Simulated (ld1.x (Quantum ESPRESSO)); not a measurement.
# Titanium: generating and testing a PAW potential

Task: generate the file, and judge it by its errors in other configurations, its logarithmic derivatives, its ghosts and its cutoff.

Method: ld1.x (Quantum ESPRESSO) 7.5, PBEsol, fully relativistic.

### Step 1. Starting point

Typed settings, in words:

```
element                 : titanium (Ti, Z = 22)
type                    : PAW
frozen core             : [Ne]
valence charge          : 12
reference configuration : 3s2 3p6 3d3 4s1 4p0
partial waves           : 3s (bound): rcut 1.95, rcutus 2.10 bohr; 4s (bound): rcut 1.95, rcutus 2.10 bohr; 3p (bound): rcut 1.50, rcutus 1.80 bohr; 4p (bound, empty): rcut 1.50, rcutus 1.80 bohr; 3d (bound): rcut 1.20, rcutus 1.45 bohr; 3d channel at 0.5 Ry: rcut 1.20, rcutus 1.45 bohr
local potential         : all-electron potential smoothed inside 1.80 bohr (lloc = -2)
core correction         : Bessel-smoothed model core inside 0.95 bohr
augmentation charge     : GAUSS, radius 0.95 bohr
```

The nodes and maxima of the atom's own shells, from an earlier all-electron run, set the scale for the radii.

All-electron outer shells of the reference configuration (PBEsol, scalar-relativistic, ld1.x):

| shell | level (eV) | outermost node (bohr) | outermost maximum (bohr) |
| --- | --- | --- | --- |
| 2s | -532.46 | 0.09 | 0.27 |
| 2p | -440.20 | – | 0.22 |
| 3s | -59.14 | 0.40 | 0.87 |
| 3p | -35.61 | 0.37 | 0.90 |
| 4s | -3.74 | 1.26 | 3.07 |
| 3d | -1.92 | – | 1.02 |
| 4p | -1.09 | 1.42 | 4.20 |

### Step 2. Generation

Contents of Ti.in:

```
 &input
   title='Ti', zed=22., rel=2, dft='PBESOL', iswitch=3,
   config='[Ar] 3d3 4s1 4p0', rel_dist='average',
   nld=5, rlderiv=2.30, eminld=-6.0, emaxld=5.0, deld=0.02
 /
 &inputp
   pseudotype=3, lpaw=.true., tm=.true., lloc=-2, rcloc=1.80,
   nlcc=.true., new_core_ps=.true., rcore=0.95,
   which_augfun='GAUSS', rmatch_augfun=0.95,
   file_pseudopw='Ti.UPF', file_wfcaegen='ae.wfc', file_wfcncgen='nc.wfc', file_beta='beta', file_chi='chi', file_wfcusgen='us.wfc'
 /
6
3S  1  0   2.00   0.00  1.95  2.10  0.0
4S  2  0   1.00   0.00  1.95  2.10  0.0
3P  2  1   6.00   0.00  1.50  1.80  0.0
4P  3  1   0.00   0.00  1.50  1.80  0.0
3D  3  2   3.00   0.00  1.20  1.45  0.0
3D  3  2   0.00   0.50  1.20  1.45  0.0
 &test
   configts(1)='3s2 3p6 3d3 4s1 4p0'
 /
```

Launch:

```console
ld1.x < Ti.in > Ti.out
```

The output, Ti.out (without the banner and most projector matrices):

```text
     Program LD1 v.7.5
     --------------------------- All-electron run ----------------------------

     Ti
     dirac relativistic calculation

     atomic number is 22.00
     dft =PBESOL   lsd =0 sic =0 latt =0  beta=0.20 tr2=1.0E-14
     Exchange-correlation= PBESOL
                           (   1   4  10   8   0   0   0)
     mesh =1177 r(mesh) = 100.37945 a.u. xmin = -7.00 dx = 0.01250
     1 Ry =  13.60569312 eV, c = 137.03599908

     n l j   nl                  e(Ry)          e(Ha)          e(eV)
     Spin orbit split results
     1 0 0.5 1S 1( 2.00)      -357.1225      -178.5612     -4858.8991
     2 0 0.5 2S 1( 2.00)       -39.1263       -19.5632      -532.3409
     2 1 0.5 2P 1( 2.00)       -32.6287       -16.3144      -443.9365
     2 1 1.5 2P 1( 4.00)       -32.2050       -16.1025      -438.1708
     3 0 0.5 3S 1( 2.00)        -4.3456        -2.1728       -59.1251
     3 1 0.5 3P 1( 2.00)        -2.6487        -1.3243       -36.0373
     3 1 1.5 3P 1( 4.00)        -2.6013        -1.3006       -35.3919
     3 2 1.5 3D 1( 1.20)        -0.1430        -0.0715        -1.9462
     3 2 2.5 3D 1( 1.80)        -0.1403        -0.0701        -1.9087
     4 0 0.5 4S 1( 1.00)        -0.2745        -0.1373        -3.7350
     4 1 0.5 4P 1( 0.00)        -0.0814        -0.0407        -1.1073
     4 1 1.5 4P 1( 0.00)        -0.0799        -0.0399        -1.0869
     Averaged results
     1 0     1S 1( 2.00)      -357.1225      -178.5612     -4858.8991
     2 0     2S 1( 2.00)       -39.1263       -19.5632      -532.3409
     2 1     2P 1( 6.00)       -32.3462       -16.1731      -440.0927
     3 0     3S 1( 2.00)        -4.3456        -2.1728       -59.1251
     3 1     3P 1( 6.00)        -2.6171        -1.3085       -35.6071
     3 2     3D 1( 3.00)        -0.1414        -0.0707        -1.9237
     4 0     4S 1( 1.00)        -0.2745        -0.1373        -3.7350
     4 1     4P 1( 0.00)        -0.0804        -0.0402        -1.0937

     final scf error:  6.9E-15 reached in  39 iterations

     Etot =   -1705.135916 Ry,    -852.567958 Ha,  -23199.556006 eV

     Ekin =    1721.489258 Ry,     860.744629 Ha,   23422.054559 eV
     Encl =   -4063.221608 Ry,   -2031.610804 Ha,  -55282.946291 eV
     Eh   =     718.759847 Ry,     359.379924 Ha,    9779.225908 eV
     Exc  =     -82.163413 Ry,     -41.081706 Ha,   -1117.890182 eV

     normalization and overlap integrals

     s(1S/1S) =  1.000000  <r> =   0.0696  <r2> =    0.0065  r(max) =   0.0455
     s(2S/2S) =  1.000000  <r> =   0.3251  <r2> =    0.1251  r(max) =   0.2682
     s(2P/2P) =  1.000000  <r> =   0.2882  <r2> =    0.1026  r(max) =   0.2169
     s(2P/2P) =  1.000000  <r> =   0.2909  <r2> =    0.1044  r(max) =   0.2196
     s(3S/3S) =  1.000000  <r> =   1.0140  <r2> =    1.1886  r(max) =   0.8685
     s(3P/3P) =  1.000000  <r> =   1.0935  <r2> =    1.4146  r(max) =   0.9016
     s(3P/3P) =  1.000000  <r> =   1.1022  <r2> =    1.4371  r(max) =   0.9130
     s(3D/3D) =  1.000000  <r> =   1.9389  <r2> =    5.5060  r(max) =   1.0090
     s(3D/3D) =  1.000000  <r> =   1.9518  <r2> =    5.5866  r(max) =   1.0217
     s(4S/4S) =  1.000000  <r> =   3.7290  <r2> =   16.1220  r(max) =   3.0693
     s(4P/4P) =  1.000000  <r> =   5.3574  <r2> =   34.1670  r(max) =   4.1432
     s(4P/4P) =  1.000000  <r> =   5.3987  <r2> =   34.6941  r(max) =   4.1953

     ------------------------ End of All-electron run ------------------------

     --------------------- Generating PAW atomic setup --------------------

      Generating local potential from pseudized AE potential:
      Matching radius rcloc =   1.8000
      Enforcing V''(0)=0 (lloc=-2)

      Local pseudo, rcloc= 1.793 Estimated cut-off energy=     9.91 Ry

      Computing core charge for nlcc:

       r > 0.96 : true rho core
      Core charge pseudized with two Bessel functions
      Integrated core pseudo-charge :   0.57

     Fully relativistic calculation: |psi|^2

     Wfc 3S LC norm =  0.99978071 SC norm =  0.00021916 missing  0.00000013
     Speed at rcutus      0.387 a.u.,  v/c =  0.002824,  (v/c)^2 = -0.00000798

     Wfc 4S LC norm =  0.99998099 SC norm =  0.00001684 missing  0.00000217
     Speed at rcutus      0.452 a.u.,  v/c =  0.003298,  (v/c)^2 =  0.00001088

     Wfc 3P LC norm =  0.99981315 SC norm =  0.00018672 missing  0.00000013
     Speed at rcutus      0.383 a.u.,  v/c =  0.002792,  (v/c)^2 = -0.00000779

     Wfc 3P LC norm =  0.99981550 SC norm =  0.00018403 missing  0.00000047
     Speed at rcutus      0.374 a.u.,  v/c =  0.002733,  (v/c)^2 = -0.00000747

     Wfc 4P LC norm =  0.99999082 SC norm =  0.00000815 missing  0.00000103
     Speed at rcutus      0.182 a.u.,  v/c =  0.001327,  (v/c)^2 =  0.00000176

     Wfc 4P LC norm =  0.99999094 SC norm =  0.00000635 missing  0.00000270
     Speed at rcutus      0.175 a.u.,  v/c =  0.001275,  (v/c)^2 =  0.00000163

     Wfc 3D LC norm =  0.99991768 SC norm =  0.00008217 missing  0.00000015
     Speed at rcutus      1.113 a.u.,  v/c =  0.008120,  (v/c)^2 =  0.00006594

     Wfc 3D LC norm =  0.99991834 SC norm =  0.00007709 missing  0.00000457
     Speed at rcutus      1.111 a.u.,  v/c =  0.008111,  (v/c)^2 =  0.00006579
      Wfc-us  3S rcutus= 2.083  Estimated cut-off energy=    13.08 Ry
      Wfc-us  4S rcutus= 2.083  Estimated cut-off energy=    27.01 Ry
      Wfc-us  3P rcutus= 1.793  Estimated cut-off energy=    26.14 Ry
      Wfc-us  3P rcutus= 1.793  Estimated cut-off energy=    26.11 Ry
      Wfc-us  4P rcutus= 1.793  Estimated cut-off energy=    48.74 Ry
      Wfc-us  4P rcutus= 1.793  Estimated cut-off energy=    48.58 Ry
      Wfc-us  3D rcutus= 1.468  Estimated cut-off energy=    52.38 Ry
      Wfc-us  3D rcutus= 1.468  Estimated cut-off energy=    52.37 Ry
      Wfc-us  3D rcutus= 1.468  Estimated cut-off energy=    55.05 Ry
      Wfc-us  3D rcutus= 1.468  Estimated cut-off energy=    55.01 Ry

     Required augmentation: GAUSS   radius:    0.950000
     Message from routine us2paw:
     GAUSS augmentation functions are ususally harder than BESSEL; use BESSEL instead unless you have discontinuity in local potential

     Estimated PAW energy = -181.193808 Ryd

     The PAW screened D coefficients
    -2.55932     0.31982     0.00000     0.00000     0.00000     0.00000
     0.00000     0.00000     0.00000     0.00000
     0.31982    -0.24477     0.00000     0.00000     0.00000     0.00000
     0.00000     0.00000     0.00000     0.00000
     0.00000     0.00000    -2.76600     0.00000    -0.51025     0.00000
     0.00000     0.00000     0.00000     0.00000
     0.00000     0.00000     0.00000    -2.70685     0.00000    -0.49690
     0.00000     0.00000     0.00000     0.00000
     0.00000     0.00000    -0.51025     0.00000    -0.29753     0.00000
     0.00000     0.00000     0.00000     0.00000
     0.00000     0.00000     0.00000    -0.49690     0.00000    -0.27615
     0.00000     0.00000     0.00000     0.00000
     0.00000     0.00000     0.00000     0.00000     0.00000     0.00000
    -1.57704     0.00000    -1.17788     0.00000
     0.00000     0.00000     0.00000     0.00000     0.00000     0.00000
     0.00000    -1.56409     0.00000    -1.17256
     0.00000     0.00000     0.00000     0.00000     0.00000     0.00000
    -1.17788     0.00000    -0.87606     0.00000
     0.00000     0.00000     0.00000     0.00000     0.00000     0.00000
     0.00000    -1.17256     0.00000    -0.87539

     The PAW descreened D coefficients (US)
     0.58006    -1.67360     0.00000     0.00000     0.00000     0.00000
     0.00000     0.00000     0.00000     0.00000
    -1.67360    -2.24131     0.00000     0.00000     0.00000     0.00000
     0.00000     0.00000     0.00000     0.00000
     0.00000     0.00000     0.05422     0.00000    -0.76861     0.00000
     0.00000     0.00000     0.00000     0.00000
     0.00000     0.00000     0.00000     0.02248     0.00000    -0.73230
     0.00000     0.00000     0.00000     0.00000
     0.00000     0.00000    -0.76861     0.00000    -0.55158     0.00000
     0.00000     0.00000     0.00000     0.00000
     0.00000     0.00000     0.00000    -0.73230     0.00000    -0.51036
     0.00000     0.00000     0.00000     0.00000
     0.00000     0.00000     0.00000     0.00000     0.00000     0.00000
    -0.42991     0.00000    -0.24019     0.00000
     0.00000     0.00000     0.00000     0.00000     0.00000     0.00000
     0.00000    -0.43011     0.00000    -0.24253
     0.00000     0.00000     0.00000     0.00000     0.00000     0.00000
    -0.24019     0.00000    -0.11079     0.00000
     0.00000     0.00000     0.00000     0.00000     0.00000     0.00000
     0.00000    -0.24253     0.00000    -0.11398

     ------------------- End of pseudopotential generation -------------------

     [... the all-electron block is printed once more ...]


     Computing logarithmic derivative in   2.28811
     Computing logarithmic derivative in   2.28811
     Computing the partial wave expansion
     R is outside the sphere for l=    0 j= 0.50
     R is outside the sphere for l=    0 j= 0.50
     R is outside the sphere for l=    1 j= 0.50
     R is outside the sphere for l=    1 j= 0.50
     R is outside the sphere for l=    1 j= 1.50
     R is outside the sphere for l=    1 j= 1.50
     R is outside the sphere for l=    2 j= 1.50
     R is outside the sphere for l=    2 j= 1.50
     R is outside the sphere for l=    2 j= 2.50
     R is outside the sphere for l=    2 j= 2.50

     ---------------------- Testing the pseudopotential ----------------------

     Ti
     dirac relativistic calculation

     atomic number is 22.00   valence charge is 12.00
     dft = SLA  PW   PSX  PSC   lsd =0 sic =0 latt =0  beta=0.20 tr2=1.0E-14
     mesh =1177 r(mesh) = 100.37945 xmin = -7.00 dx = 0.01250

     n l  j  nl             e AE (Ry)       e PS (Ry)    De AE-PS (Ry)
     1 0 0.5 3S   1( 2.00)       -4.34561       -4.34561       -0.00000
     2 1 0.5 3P   1( 2.00)       -2.64870       -2.64869       -0.00000
     2 1 1.5 3P   1( 4.00)       -2.60126       -2.60126       -0.00000
     3 2 1.5 3D   1( 1.20)       -0.14304       -0.14304       -0.00000
     3 2 2.5 3D   1( 1.80)       -0.14028       -0.14029        0.00000
     2 0 0.5 4S   1( 1.00)       -0.27452       -0.27452       -0.00000
     3 1 0.5 4P   1( 0.00)       -0.08139       -0.08139       -0.00000
     3 1 1.5 4P   1( 0.00)       -0.07988       -0.07988       -0.00000

     eps = 1.9E-16  iter =  6

     Etot =   -1705.135916 Ry,    -852.567958 Ha,  -23199.556006 eV
     Etotps =  -181.193798 Ry,     -90.596899 Ha,   -2465.267215 eV

     Ekin =     137.121619 Ry,      68.560809 Ha,    1865.634667 eV
     Encl =    -331.609782 Ry,    -165.804891 Ha,   -4511.780931 eV
     Ehrt =      95.457796 Ry,      47.728898 Ha,    1298.769480 eV
     Ecxc =     -82.163431 Ry,     -41.081716 Ha,   -1117.890431 eV
     (Ecc =      -0.693712 Ry,      -0.346856 Ha,      -9.438430 eV)

     ---------------------- End of pseudopotential test ----------------------
```

It took 2.3 s on 1 thread, shared host. (Generation and the later configuration tests together.)

### Step 3. Testing the new file in other configurations

Contents of Ti.test.in:

```
 &input
   title='Ti', zed=22., rel=2, dft='PBESOL', iswitch=2,
   config='[Ar] 3d3 4s1 4p0', rel_dist='average'
 /
 &test
   file_pseudo='Ti.UPF', nconf=8,
   configts(1)='3s2 3p6 3d3 4s1 4p0',
   configts(2)='3s2 3p6 3d2 4s2 4p0',
   configts(3)='3s2 3p6 3d2 4s1 4p0',
   configts(4)='3s2 3p6 3d2 4s0 4p0',
   configts(5)='3s2 3p6 3d1 4s2 4p1',
   configts(6)='3s2 3p6 3d2 4s1.5 4p0',
   configts(7)='3s2 3p6 3d0 4s0 4p0',
   configts(8)='3s1 3p6 3d2 4s2 4p0'
 /
```

Launch:

```console
ld1.x < Ti.test.in > Ti.test.out
```

Ti.test.out, the pseudopotential blocks, each with the warnings that came before it:

```text
     ---------------------- Testing the pseudopotential ----------------------

     Ti
     dirac relativistic calculation

     atomic number is 22.00   valence charge is 12.00
     dft =SLA  PW   PSX  PSC   lsd =0 sic =0 latt =0  beta=0.20 tr2=1.0E-14
     mesh =1177 r(mesh) = 100.37945 xmin = -7.00 dx = 0.01250

     n l  j  nl             e AE (Ry)       e PS (Ry)    De AE-PS (Ry)
     1 0 0.5 3S   1( 2.00)       -4.34561       -4.34561       -0.00000
     2 1 0.5 3P   1( 2.00)       -2.64870       -2.64869       -0.00000
     2 1 1.5 3P   1( 4.00)       -2.60126       -2.60126       -0.00000
     3 2 1.5 3D   1( 1.20)       -0.14304       -0.14304       -0.00000
     3 2 2.5 3D   1( 1.80)       -0.14028       -0.14029        0.00000
     2 0 0.5 4S   1( 1.00)       -0.27452       -0.27452       -0.00000
     3 1 0.5 4P   1( 0.00)       -0.08139       -0.08139       -0.00000
     3 1 1.5 4P   1( 0.00)       -0.07988       -0.07988       -0.00000

     eps = 1.6E-15  iter =  6

     Etot =   -1705.135916 Ry,    -852.567958 Ha,  -23199.556006 eV
     Etotps =  -181.193798 Ry,     -90.596899 Ha,   -2465.267216 eV

     Ekin =     137.121618 Ry,      68.560809 Ha,    1865.634658 eV
     Encl =    -331.609781 Ry,    -165.804891 Ha,   -4511.780922 eV
     Ehrt =      95.457796 Ry,      47.728898 Ha,    1298.769479 eV
     Ecxc =     -82.163431 Ry,     -41.081716 Ha,   -1117.890431 eV
     (Ecc =      -0.693712 Ry,      -0.346856 Ha,      -9.438430 eV)

     ---------------------- End of pseudopotential test ----------------------

     Warning: n=1, l=0 expected 0 nodes, found 1
     ---------------------- Testing the pseudopotential ----------------------

     Ti
     [...]
     n l  j  nl             e AE (Ry)       e PS (Ry)    De AE-PS (Ry)
     1 0 0.5 3S   1( 2.00)       -4.58930       -4.57209       -0.01721  !
     2 1 0.5 3P   1( 2.00)       -2.88178       -2.86642       -0.01535  !
     2 1 1.5 3P   1( 4.00)       -2.83331       -2.81827       -0.01505  !
     3 2 1.5 3D   1( 0.80)       -0.31633       -0.30682       -0.00951  !
     3 2 2.5 3D   1( 1.20)       -0.31294       -0.30349       -0.00944  !
     2 0 0.5 4S   1( 2.00)       -0.32902       -0.33138        0.00236
     3 1 0.5 4P   1( 0.00)       -0.10786       -0.10685       -0.00101
     3 1 1.5 4P   1( 0.00)       -0.10582       -0.10477       -0.00105

     eps = 8.9E-15  iter = 33

     Etot =   -1705.216893 Ry,    -852.608447 Ha,  -23200.657757 eV
     Etotps =  -181.278132 Ry,     -90.639066 Ha,   -2466.414631 eV
     dEtot_ae =      -0.080977 Ry
     dEtot_ps =      -0.084333 Ry,   Delta E=       0.003356 Ry

     [...]
     ---------------------- End of pseudopotential test ----------------------

     ---------------------- Testing the pseudopotential ----------------------

     Ti
     [...]
     n l  j  nl             e AE (Ry)       e PS (Ry)    De AE-PS (Ry)
     1 0 0.5 3S   1( 2.00)       -5.12540       -5.11846       -0.00694  !
     2 1 0.5 3P   1( 2.00)       -3.41823       -3.41217       -0.00606  !
     2 1 1.5 3P   1( 4.00)       -3.36982       -3.36390       -0.00592  !
     3 2 1.5 3D   1( 0.80)       -0.83901       -0.83537       -0.00364
     3 2 2.5 3D   1( 1.20)       -0.83543       -0.83182       -0.00361
     2 0 0.5 4S   1( 1.00)       -0.76067       -0.76266        0.00198
     3 1 0.5 4P   1( 0.00)       -0.48607       -0.48612        0.00005
     3 1 1.5 4P   1( 0.00)       -0.48260       -0.48261        0.00001

     eps = 6.8E-15  iter = 26

     Etot =   -1704.676028 Ry,    -852.338014 Ha,  -23193.298912 eV
     Etotps =  -180.734920 Ry,     -90.367460 Ha,   -2459.023862 eV
     dEtot_ae =       0.459888 Ry
     dEtot_ps =       0.458878 Ry,   Delta E=       0.001010 Ry

     [...]
     ---------------------- End of pseudopotential test ----------------------

     ---------------------- Testing the pseudopotential ----------------------

     Ti
     [...]
     n l  j  nl             e AE (Ry)       e PS (Ry)    De AE-PS (Ry)
     1 0 0.5 3S   1( 2.00)       -5.75610       -5.75651        0.00042
     2 1 0.5 3P   1( 2.00)       -4.04777       -4.04810        0.00033
     2 1 1.5 3P   1( 4.00)       -3.99928       -3.99960        0.00032
     3 2 1.5 3D   1( 0.80)       -1.44461       -1.44483        0.00022
     3 2 2.5 3D   1( 1.20)       -1.44079       -1.44101        0.00022
     2 0 0.5 4S   1( 0.00)       -1.22407       -1.22393       -0.00014
     3 1 0.5 4P   1( 0.00)       -0.89884       -0.89879       -0.00005
     3 1 1.5 4P   1( 0.00)       -0.89384       -0.89380       -0.00005

     eps = 3.1E-15  iter =  9

     Etot =   -1703.685948 Ry,    -851.842974 Ha,  -23179.828187 eV
     Etotps =  -179.743823 Ry,     -89.871912 Ha,   -2445.539301 eV
     dEtot_ae =       1.449968 Ry
     dEtot_ps =       1.449975 Ry,   Delta E=      -0.000007 Ry

     [...]
     ---------------------- End of pseudopotential test ----------------------
```

4 tests gave no usable energy difference (3s2 3p6 3d1 4s2 4p1; 3s2 3p6 3d2 4s1.5 4p0; 3s2 3p6 3d0 4s0 4p0; 3s1 3p6 3d2 4s2 4p0); the test run stopped with "negative rho".

The tests as a table, with energies relative to 3s2 3p6 3d3 4s1 4p0. A star marks tests that logged a warning.

```csv
valence configuration,charge,ΔE all-electron (eV),error AE − PS (meV)
3s2 3p6 3d2 4s2 4p0 *,0,-1.102,+46
3s2 3p6 3d2 4s1 4p0,+1,6.257,+14
3s2 3p6 3d2 4s0 4p0,+2,19.728,-0.1
```

### Step 4. Logarithmic derivatives

Taken from the files of the generation run. The phase is arctan(r·u′/u) with u = r·R, unwrapped, with energies in Ry. A pole is an energy at which the radial function vanishes at the test radius. The pseudo phase is shifted by a multiple of π to meet the all-electron one at the reference energy. Levels narrower than the energy grid can be missing from the poles. The last column is the largest difference on the grid between −1 and +1 Ry.

| channel | radius (bohr) | reference (Ry) | poles AE | poles PS | window around the reference with phases within 0.05 rad (Ry) | largest difference near zero (rad) |
| --- | --- | --- | --- | --- | --- | --- |
| s | 2.29 | -0.27 | -4.25, 4.30 | -4.25, 4.19 | the whole range | 0.003 |
| p1/2 | 2.29 | -0.08 | -2.48 | -2.48 | the whole range | 0.000 |
| p3/2 | 2.29 | -0.08 | -2.42 | -2.42 | the whole range | 0.000 |
| d3/2 | 2.29 | -0.14 | 0.41 | 0.41 | the whole range | 0.000 |
| d5/2 | 2.29 | -0.14 | 0.41 | 0.41 | the whole range | 0.000 |

Phases (rad) along the scan:

```
E (Ry)    s AE    s PS  p3/2 AE  p3/2 PS
 -6.00   1.359   1.359    1.376    1.376
 -5.48   1.337   1.337    1.364    1.364
 -4.96   1.289   1.288    1.348    1.348
 -4.44   0.057   0.056    1.327    1.327
 -3.92  -1.726  -1.726    1.295    1.295
 -3.40  -1.786  -1.786    1.227    1.227
 -2.88  -1.824  -1.824    0.813    0.812
 -2.36  -1.863  -1.863   -1.613   -1.613
 -1.84  -1.912  -1.912   -1.762   -1.762
 -1.32  -1.982  -1.982   -1.831   -1.831
 -0.80  -2.094  -2.094   -1.896   -1.896
 -0.28  -2.303  -2.303   -1.980   -1.980
  0.24  -2.764  -2.765   -2.113   -2.113
  0.76  -3.569  -3.572   -2.369   -2.370
  1.28  -4.129  -4.132   -2.939   -2.941
  1.80  -4.381  -4.385   -3.750   -3.755
  2.32  -4.511  -4.515   -4.207   -4.211
  2.84  -4.590  -4.594   -4.415   -4.419
  3.36  -4.644  -4.649   -4.527   -4.530
  3.88  -4.685  -4.691   -4.598   -4.601
  4.40  -4.718  -4.726   -4.647   -4.651
  4.92  -4.748  -4.758   -4.686   -4.691
```

### Step 5. Outcome

```
                                                quantity                                                                             value
                                                 cutoffs                                                                    not determined
                                            bound ghosts                                                                    not determined
                            largest test error (AE − PS)  +46 meV, for 3s2 3p6 3d2 4s2 4p0 (this test logged a warning) (4 tests unsolved)
largest phase difference near zero energy, channels read                                                                         0.003 rad
```

What this shows: The worst unpolarised test, 3s2 3p6 3d2 4s2 4p0, is off by 46 meV on 1.1 eV; by total energies transferability rates as fair where solved. The test run broke off, so later configurations gave nothing; the verdict rests on few tests. Ghosts could not be judged. Near zero energy the phases of the channels with partial waves agree within 0.003 rad. All of this concerns the isolated atom, not yet a solid.
